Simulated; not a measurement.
**BGeH5 (singlet): inputs that go wrong**

3 inputs are run for BGeH5 (singlet) as typed; the log has to tell whether the result can be used and what must change.

Method: the settings change from run to run; program: unnamed code, Gaussian basis.

21 further runs of the same task are left out: 7 that didn't finish, 14 set aside as unsound or not needed. Runs told in other sessions of the task aren't counted.

## (1) The geometry

The geometry is a PBE0/def2-TZVP stationary point (not a proven minimum) of the parent state, kept for this charge and spin. No spin-orbit coupling is included. The filled d shell of Ge may be among the frozen orbitals whatever the setting's name suggests.

7 atoms, charge 0, spin multiplicity 1.

Atoms are counted from 1 here; the program's logs count them from 0.

Bond lengths: Ge1–B2 2.205 Å, Ge1–H3 1.535 Å, Ge1–H4 1.535 Å, Ge1–H5 1.537 Å, B2–H6 1.202 Å, B2–H7 1.202 Å. Angles: B2–Ge1–H3 104.9°, B2–Ge1–H4 104.9°, B2–Ge1–H5 109.6°, H3–Ge1–H4 113.2°, H3–Ge1–H5 111.8°, H4–Ge1–H5 111.8°, Ge1–B2–H6 91.6°, Ge1–B2–H7 91.6°, H6–B2–H7 131.7°.

## (2) Input 1

in.yaml reads:

```yaml
crystal:
  periodic: [false, false, false]
  atoms:
    - {symbol: Ge, position_ang: [-0.009150, 0.000000, 0.305594]}
    - {symbol: B, position_ang: [0.133797, 0.000000, -1.895159]}
    - {symbol: H, position_ang: [0.709968, -1.282092, 0.749236]}
    - {symbol: H, position_ang: [0.709968, 1.282092, 0.749236]}
    - {symbol: H, position_ang: [-1.487565, 0.000000, 0.727212]}
    - {symbol: H, position_ang: [-0.354021, -1.096997, -1.961000]}
    - {symbol: H, position_ang: [-0.354021, 1.096997, -1.961000]}
basis:
  gaussian: {orbitals: cc-pVDZ}
magnetization: {spin_polarized: false}
correlation: {method: fic_mrcisd_q, electrons: outside_noble_gas}
scf: {lower_state_search: off}
```

Started as:

```console
$ dft run in.yaml --threads 1 --pin off --events-out ev --progress --plain --max-ram 2393MiB
```

The log of the run:

```text
Error: this correlation method needs an active space: name one as the reference
```

Wall time 0.03 s (1 thread of Arm Neoverse V1, shared host).

**Diagnosis.** The run was refused. This method needs an active space and has none. Fix: add an active_space block.

## (3) Input 2

in.yaml reads:

```yaml
crystal:
  periodic: [false, false, false]
  atoms:
    - {symbol: Ge, position_ang: [-0.009150, 0.000000, 0.305594]}
    - {symbol: B, position_ang: [0.133797, 0.000000, -1.895159]}
    - {symbol: H, position_ang: [0.709968, -1.282092, 0.749236]}
    - {symbol: H, position_ang: [0.709968, 1.282092, 0.749236]}
    - {symbol: H, position_ang: [-1.487565, 0.000000, 0.727212]}
    - {symbol: H, position_ang: [-0.354021, -1.096997, -1.961000]}
    - {symbol: H, position_ang: [-0.354021, 1.096997, -1.961000]}
basis:
  gaussian: {orbitals: cc-pVDZ}
magnetization: {spin_polarized: false}
correlation: {method: full_ci, electrons: outside_noble_gas, diis_vectors: 4}
```

Launched as before.

The log of the run:

```text
Error: YAML parse error: error: line 14 column 23: unknown variant `full_ci`, expected one of mp2, rpa, ccsd, ccsd_t, bccd, bccd_t, ccsdt, ccsdt_q, ccsdt_q_b, ccsdtq, fci, sc_nevpt2, fic_nevpt4_sd, fic_mrcisd_q, fic_mrcisd_q_relaxed
  --> <input>:14:23
   |
12 |   gaussian: {orbitals: cc-pVDZ}
13 | magnetization: {spin_polarized: false}
14 | correlation: {method: full_ci, electrons: outside_noble_gas, diis_vectors: 4}
   |                       ^ unknown variant `full_ci`, expected one of mp2, rpa, ccsd, ccsd_t, bccd, bccd_t, ccsdt, ccsdt_q, ccsdt_q_b, ccsdtq, fci, sc_nevpt2, fic_nevpt4_sd, fic_mrcisd_q, fic_mrcisd_q_relaxed
```

Wall time 0.03 s (1 thread of Arm Neoverse V1, shared host).

**Diagnosis.** The run was refused. The method's name isn't one that the program knows. Fix: name one from the list in the message.

## (4) Input 3

in.yaml reads:

```yaml
crystal:
  periodic: [false, false, false]
  atoms:
    - {symbol: Ge, position_ang: [-0.009150, 0.000000, 0.305594]}
    - {symbol: B, position_ang: [0.133797, 0.000000, -1.895159]}
    - {symbol: H, position_ang: [0.709968, -1.282092, 0.749236]}
    - {symbol: H, position_ang: [0.709968, 1.282092, 0.749236]}
    - {symbol: H, position_ang: [-1.487565, 0.000000, 0.727212]}
    - {symbol: H, position_ang: [-0.354021, -1.096997, -1.961000]}
    - {symbol: H, position_ang: [-0.354021, 1.096997, -1.961000]}
basis:
  gaussian: {orbitals: STO-3G}
correlation: {method: sc_nevpt2, electrons: valence, active_space: {window: {electrons: 2, orbitals: 2}, places: [1, 2]}}
scf: {lower_state_search: light}
```

Launched as before.

The log of the run:

```text
Error: invalid value for `correlation.active_space`: name one of window, places and ras
```

Wall time 0.03 s (1 thread of Arm Neoverse V1, shared host).

What is wrong: The run was refused. The active space is defined twice. Fix: keep one definition.

## (5) How the runs ended

| input | level | ended | cause | time |
| --- | --- | --- | --- | --- |
| 1 | 'fic_mrcisd_q'/cc-pVDZ | refused | this method needs an active space and has none | 0.03 s |
| 2 | 'full_ci'/cc-pVDZ | refused | the method's name isn't one that the program knows | 0.03 s |
| 3 | NEVPT2(2,2)/STO-3G | refused | the active space is defined twice | 0.03 s |

3 refused.
